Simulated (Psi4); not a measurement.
**CH4Sb (SMILES [CH3][SbH]): U-r2SCAN/def2-SVPD (core potential)**

Aim: the vertical electron affinity of CH4Sb at U-r2SCAN/def2-SVPD (core potential), from 2 runs. 

Program for the calculation: Psi4 1.11.

### Step 1. The structure to begin with

The species is CH4Sb (6 atoms), typed as a doublet with charge 0. As SMILES, `[CH3][SbH]`. Geometry: relaxed at PBE0-D4/def2-TZVP.

Bond lengths: C1–Sb2 2.162 Å, C1–H3 1.090 Å, C1–H4 1.089 Å, C1–H5 1.090 Å, Sb2–H6 1.716 Å. Angles: C1–Sb2–H6 92.8°, Sb2–C1–H3 109.9°, Sb2–C1–H4 109.1°, Sb2–C1–H5 109.9°, H3–C1–H4 109.4°, H3–C1–H5 109.1°, H4–C1–H5 109.5°.

### Step 2. Energy and forces at U-r2SCAN/def2-SVPD (core potential)

Input file calc.inp:

```
memory 1600 MB

molecule {
  0 2
  C     -0.222200    -0.364200    -0.463900
  Sb     0.247900     0.031100     1.609100
  H     -0.906500     0.396400    -0.840600
  H     -0.691100    -1.344500    -0.542000
  H      0.690200    -0.349600    -1.060500
  H      0.924000     1.566800     1.251600
  symmetry c1
  no_reorient
  no_com
}

set reference uks
set puream true
set e_convergence 1e-09
set d_convergence 1e-08
set scf_type pk
set dft_radial_points 99
set dft_spherical_points 590
set maxiter 200

result, w = gradient('r2scan/def2-SVPD', return_wfn=True)
oeprop(w, 'DIPOLE', 'LOWDIN_CHARGES', 'MULLIKEN_CHARGES')
```

Started as:

```console
$ psi4 -n 1 calc.inp calc.out
```

calc.out:

```text
Psi4 1.11 release

gradient() will perform analytic gradient computation.

   => Loading Basis Set <=

    Name: DEF2-SVPD
    Role: ORBITAL
    Keyword: BASIS

    !!!  WARNING: ECP capability is in beta. Please check occupations closely.  !!!

         ---------------------------------------------------------
                                   SCF
                              UKS Reference
                        1 Threads,   1525 MiB Core
         ---------------------------------------------------------

  ==> Geometry <==

    Molecular point group: c1
    Full point group: C1

    Geometry (in Angstrom), charge = 0, multiplicity = 2:

       Center              X                  Y                   Z               Mass
    ------------   -----------------  -----------------  -----------------  -----------------
         C           -0.222200000000    -0.364200000000    -0.463900000000    12.000000000000
         SB           0.247900000000     0.031100000000     1.609100000000   120.903812000000
         H           -0.906500000000     0.396400000000    -0.840600000000     1.007825032230
         H           -0.691100000000    -1.344500000000    -0.542000000000     1.007825032230
         H            0.690200000000    -0.349600000000    -1.060500000000     1.007825032230
         H            0.924000000000     1.566800000000     1.251600000000     1.007825032230

  Running in c1 symmetry.

  Rotational constants: A =      2.02049  B =      0.05115  C =      0.05036 [cm^-1]
  Rotational constants: A =  60572.80663  B =   1533.52215  C =   1509.88143 [MHz]
  Nuclear repulsion =   65.498277813028523

  Charge       = 0
  Multiplicity = 2
  Electrons    = 33
  Nalpha       = 17
  Nbeta        = 16

  ==> Algorithm <==

[... 118 lines left out ...]
                        Total Energy        Delta E     RMS |[F,P]|
[... 3 lines left out ...]
   @UKS iter   2:  -280.19477618649518    1.64054e-01   1.15832e-02 DIIS/ADIIS
[... 2 lines left out ...]
   @UKS iter   5:  -280.76455157003727   -1.53789e-03   1.30898e-04 DIIS/ADIIS
[... 2 lines left out ...]
   @UKS iter   8:  -280.76466065805147   -6.74142e-07   2.29247e-06 DIIS
[... 2 lines left out ...]
   @UKS iter  11:  -280.76466074836537   -6.69786e-10   5.60860e-08 DIIS
[... 2 lines left out ...]
  Energy and wave function converged.
[... 10 lines left out ...]
   @S^2 Observed:                7.564431619E-01
[... 41 lines left out ...]
    Final Occupation by Irrep:
[... 11 lines left out ...]
    One-Electron Energy =                -603.7892006393499287
[... 2 lines left out ...]
    Empirical Dispersion Energy =           0.0000000000000000
[... 25 lines left out ...]
 Dipole X            :         -8.3771151            8.2866380           -0.0904771
[... 100 lines left out ...]
    Weights Tolerance      =       1.00E-15
[... 1 line left out ...]
  -Total Gradient:
     Atom            X                  Y                   Z
    ------   -----------------  -----------------  -----------------
       1       -0.000320677653    -0.000348710406    -0.001199876045
       2       -0.000486890776     0.001221719224    -0.007729916337
       3        0.003531625553    -0.003703203810     0.002773179410
       4        0.002457259708     0.004922464542     0.001139295431
       5       -0.004361346674    -0.000006892237     0.003864449405
       6       -0.000771864350    -0.001925701874     0.000953487910

	total time  =         12 seconds =       0.20 minutes

Properties will be evaluated at   0.000000,   0.000000,   0.000000 [a0]
OEProp: No title given, name of density matrix used for the following properties is 'SCF alpha density'

 Multipole Moments:

 ------------------------------------------------------------------------------------
     Multipole            Electronic (a.u.)      Nuclear  (a.u.)        Total (a.u.)
 ------------------------------------------------------------------------------------

 L = 1.  Multiply by 2.5417464519 to convert [e a0] to [Debye]
 Dipole X            :         -8.3771151            8.2866380           -0.0904771
 Dipole Y            :          2.1565979           -2.2691831           -0.1125852
 Dipole Z            :        -62.6980649           62.4259687           -0.2720961
 Magnitude           :                                                    0.3080549

 ------------------------------------------------------------------------------------
  Mulliken Charges: (a.u.)
   Center  Symbol    Alpha    Beta     Spin     Total
       1     C     3.03773  3.13271 -0.09498 -0.17044
       2    SB    12.00263 10.82521  1.17743  0.17216
       3     H     0.50123  0.49020  0.01103  0.00858
       4     H     0.49778  0.50718 -0.00940 -0.00496
       5     H     0.50110  0.49027  0.01082  0.00863
       6     H     0.45954  0.55444 -0.09490 -0.01398

   Total alpha = 17.00000, Total beta = 16.00000, Total charge = -0.00000

  Lowdin Charges: (a.u.)
   Center  Symbol    Alpha    Beta     Spin     Total
       1     C     3.12362  3.05794  0.06568 -0.18157
       2    SB    11.56379 10.69654  0.86725  0.73967
       3     H     0.55534  0.54096  0.01438 -0.09630
       4     H     0.55088  0.55191 -0.00103 -0.10278
       5     H     0.55526  0.54103  0.01423 -0.09629
       6     H     0.65111  0.61162  0.03949 -0.26273

  Total alpha = 17.00000, Total beta = 16.00000, Total charge = -0.00000

    Psi4 run time: 0:01:22.24
```

Run time: 84 s. Hardware: 1 thread of Intel Xeon Platinum 8259CL at 2.50GHz (Skylake/Cascade Lake), shared host; peak memory 0.97 GiB.

### Step 3. The singlet anion, same level

Input file calc.py:

```python
import psi4

psi4.set_memory('1600 MB')
psi4.set_num_threads(1)
psi4.core.set_output_file('run.log', False)

geom = psi4.geometry("""
-1 1
C     -0.222200    -0.364200    -0.463900
Sb     0.247900     0.031100     1.609100
H     -0.906500     0.396400    -0.840600
H     -0.691100    -1.344500    -0.542000
H      0.690200    -0.349600    -1.060500
H      0.924000     1.566800     1.251600
units angstrom
symmetry c1
""")

psi4.set_options(dict(puream=True, e_convergence=1e-09, d_convergence=1e-08, scf_type='pk', dft_radial_points=99, dft_spherical_points=590))

e_tot, wfn = psi4.gradient('r2scan/def2-SVPD', return_wfn=True)
psi4.oeprop(wfn, 'DIPOLE', 'WIBERG_LOWDIN_INDICES', 'QUADRUPOLE')
print('gradient / Eh bohr^-1')
print(e_tot.np.round(6))
print(f'energy = {wfn.energy():.10f} Eh')
for k, v in sorted(psi4.core.scalar_variables().items()):
    print(f'{k:45s} {v:18.10f}')
```

Started as:

```console
$ python calc.py
```

run.log:

```text
gradient() will perform analytic gradient computation.

   => Loading Basis Set <=

    Name: DEF2-SVPD
    Role: ORBITAL
    Keyword: BASIS

    !!!  WARNING: ECP capability is in beta. Please check occupations closely.  !!!

         ---------------------------------------------------------
                                   SCF
                              RKS Reference
                        1 Threads,   1525 MiB Core
         ---------------------------------------------------------

  ==> Geometry <==

    Molecular point group: c1
    Full point group: C1

    Geometry (in Angstrom), charge = -1, multiplicity = 1:

       Center              X                  Y                   Z               Mass
    ------------   -----------------  -----------------  -----------------  -----------------
         C           -0.421727969602    -0.361723748837    -1.835196940894    12.000000000000
         SB           0.048372030398     0.033576251163     0.237803059106   120.903812000000
         H           -1.106027969602     0.398876251163    -2.211896940894     1.007825032230
         H           -0.890627969602    -1.342023748837    -1.913296940894     1.007825032230
         H            0.490672030398    -0.347123748837    -2.431796940894     1.007825032230
         H            0.724472030398     1.569276251163    -0.119696940894     1.007825032230

  Running in c1 symmetry.

  Rotational constants: A =      2.75482  B =      0.24494  C =      0.23490 [cm^-1]
  Rotational constants: A =  82587.44452  B =   7343.12057  C =   7042.25718 [MHz]
  Nuclear repulsion =   65.498277813028523

  Charge       = -1
  Multiplicity = 1
  Electrons    = 34
  Nalpha       = 17
  Nbeta        = 17

  ==> Algorithm <==

  SCF Algorithm Type is PK.
  DIIS enabled.
  MOM disabled.
  Fractional occupation disabled.
  Guess Type is SAD.
  Energy threshold   = 1.00e-09
  Density threshold  = 1.00e-08
  Integral threshold = 1.00e-12

[... 109 lines left out ...]
                        Total Energy        Delta E     RMS |[F,P]|
[... 2 lines left out ...]
   @RKS iter   1:  -280.11069642512427   -9.85361e-01   1.22029e-02 ADIIS/DIIS
[... 1 line left out ...]
   @RKS iter   3:  -280.77060079085754   -1.79946e+00   1.58475e-03 ADIIS/DIIS
[... 1 line left out ...]
   @RKS iter   5:  -280.78765872657834   -7.89464e-03   5.37799e-04 ADIIS/DIIS
[... 1 line left out ...]
   @RKS iter   7:  -280.78882342273630   -1.45444e-05   3.07007e-05 DIIS
[... 1 line left out ...]
   @RKS iter   9:  -280.78882968661048   -5.48920e-07   1.96440e-06 DIIS
[... 1 line left out ...]
   @RKS iter  11:  -280.78882971315238   -6.79620e-10   3.13694e-08 DIIS
[... 1 line left out ...]
   @RKS iter  13:  -280.78882971315920   -1.93268e-12   3.31938e-09 DIIS
[... 28 lines left out ...]
    Final Occupation by Irrep:
[... 9 lines left out ...]
    Nuclear Repulsion Energy =             65.4982778130285226
[... 1 line left out ...]
    Two-Electron Energy =                 291.8061715143502965
[... 1 line left out ...]
    Empirical Dispersion Energy =           0.0000000000000000
[... 1 line left out ...]
    Total Energy =                       -280.7888297131592026
[... 15 lines left out ...]
 Dipole Y            :          1.8677923           -2.1147617           -0.2469695
[... 99 lines left out ...]
    Weights Tolerance      =       1.00E-15
[... 13 lines left out ...]
Properties will be evaluated at   0.000000,   0.000000,   0.000000 [a0]
OEProp: No title given, name of density matrix used for the following properties is 'SCF density'

 Multipole Moments:

 ------------------------------------------------------------------------------------
     Multipole            Electronic (a.u.)      Nuclear  (a.u.)        Total (a.u.)
 ------------------------------------------------------------------------------------

 L = 1.  Multiply by 2.5417464519 to convert [e a0] to [Debye]
 Dipole X            :          4.0092282           -4.1561181           -0.1468900
 Dipole Y            :          1.8677923           -2.1147617           -0.2469695
 Dipole Z            :         22.8693118          -23.0894279           -0.2201161
 Magnitude           :                                                    0.3619692

 L = 2.  Multiply by 1.3450342976 to convert [e a0^2] to [Debye ang]
 Quadrupole XX       :        -46.3894926           13.9381457          -32.4513469
 Quadrupole XY       :         -8.6055534            9.5465206            0.9409673
 Quadrupole XZ       :        -27.7910478           27.7786580           -0.0123899
[... 5 lines of this table left out ...]
 Traceless ZZ        :        -75.3292412           74.6610574           -0.6681838

 ------------------------------------------------------------------------------------

  Wiberg Bond Indices using Orthogonal Lowdin Orbitals:

  Irrep: 1 Size: 6 x 6

                 1                   2                   3                   4                   5

    1     0.00000000000000     1.38402542313915     1.06228205719739     1.06519043594852     1.06219217778295
    2     1.38402542313915     0.00000000000000     0.18216649703682     0.16527346278459     0.18200082081341
    3     1.06228205719739     0.18216649703682     0.00000000000000     0.18620194713610     0.18176554263879
    4     1.06519043594852     0.16527346278459     0.18620194713610     0.00000000000000     0.18621241794901
    5     1.06219217778295     0.18200082081341     0.18176554263879     0.18621241794901     0.00000000000000
    6     0.18647025429582     1.48168758522115     0.01660917041871     0.01779902953648     0.01668920290529

                 6

    1     0.18647025429582
    2     1.48168758522115
    3     0.01660917041871
    4     0.01779902953648
    5     0.01668920290529
    6     0.00000000000000

  Atomic Valences:

 #  #
 Irrep: 1
      1:    4.760160348363838
      2:    3.395153788995112
      3:    1.629025214427816
      4:    1.620677293354706
      5:    1.628860162089442
      6:    1.719255242377451
```

The script printed:

```text
gradient / Eh bohr^-1
[[-0.000932 -0.004136  0.006885]
 [-0.001234  0.004083 -0.02291 ]
 [ 0.005699 -0.002712  0.005374]
 [ 0.003366  0.006733  0.001696]
 [-0.004386  0.00201   0.006748]
 [-0.002481 -0.005859  0.002033]]
energy = -280.7888297132 Eh
CURRENT ENERGY                                   -280.7888297132
CURRENT REFERENCE ENERGY                         -280.7888297132
DD SOLVATION ENERGY                                 0.0000000000
DFT FUNCTIONAL TOTAL ENERGY                      -280.7888297132
DFT TOTAL ENERGY                                 -280.7888297132
DFT VV10 ENERGY                                     0.0000000000
DFT XC ENERGY                                     -26.5395825757
GRID ELECTRONS ALPHA                               17.0000008486
GRID ELECTRONS BETA                                17.0000008486
GRID ELECTRONS TOTAL                               34.0000016971
NUCLEAR REPULSION ENERGY                           65.4982778130
ONE-ELECTRON ENERGY                              -611.5536964649
PCM POLARIZATION ENERGY                             0.0000000000
PE ENERGY                                           0.0000000000
SCF ITERATION ENERGY                             -280.7888297132
SCF ITERATIONS                                     13.0000000000
SCF TOTAL ENERGY                                 -280.7888297132
TWO-ELECTRON ENERGY                               291.8061715144
XC GRID RADIAL POINTS                              99.0000000000
XC GRID SPHERICAL POINTS                          590.0000000000
XC GRID TOTAL POINTS                           334561.0000000000
```

Wall time 61 s (1 thread of Intel Xeon Platinum 8259CL at 2.50GHz (Skylake/Cascade Lake), shared host); peak memory 0.97 GiB.

### Step 4. What came out

At U-r2SCAN/def2-SVPD (core potential):

```
                                         quantity          value
                      doublet CH4Sb: total energy  -280.76466 Eh
                     doublet CH4Sb: dipole moment         0.78 D
doublet CH4Sb: HOMO energy (highest over α and β)       -5.20 eV
 doublet CH4Sb: LUMO energy (lowest over α and β)       -3.16 eV
                              doublet CH4Sb: ⟨S²⟩          0.756
          doublet CH4Sb: largest force on an atom     0.403 eV/Å
                      singlet anion: total energy  -280.78883 Eh
                       singlet anion: HOMO energy        2.02 eV
                       singlet anion: LUMO energy        4.47 eV
                     singlet anion: HOMO–LUMO gap        2.45 eV
          singlet anion: largest force on an atom     1.198 eV/Å
vertical electron affinity (to the singlet anion)       0.658 eV
```

In words: At fixed nuclei the extra electron is bound by 0.66 eV (15.2 kcal/mol). The largest force (doublet CH4Sb) is 0.40 eV/Å: the shape isn't a stationary point for this species at this level. Mulliken charges (doublet CH4Sb) run from -0.17 on C1 to +0.17 on Sb2; in a basis this large or diffuse they mean little. The HOMO of this anion lies above zero, so its frontier levels hang on the basis. 
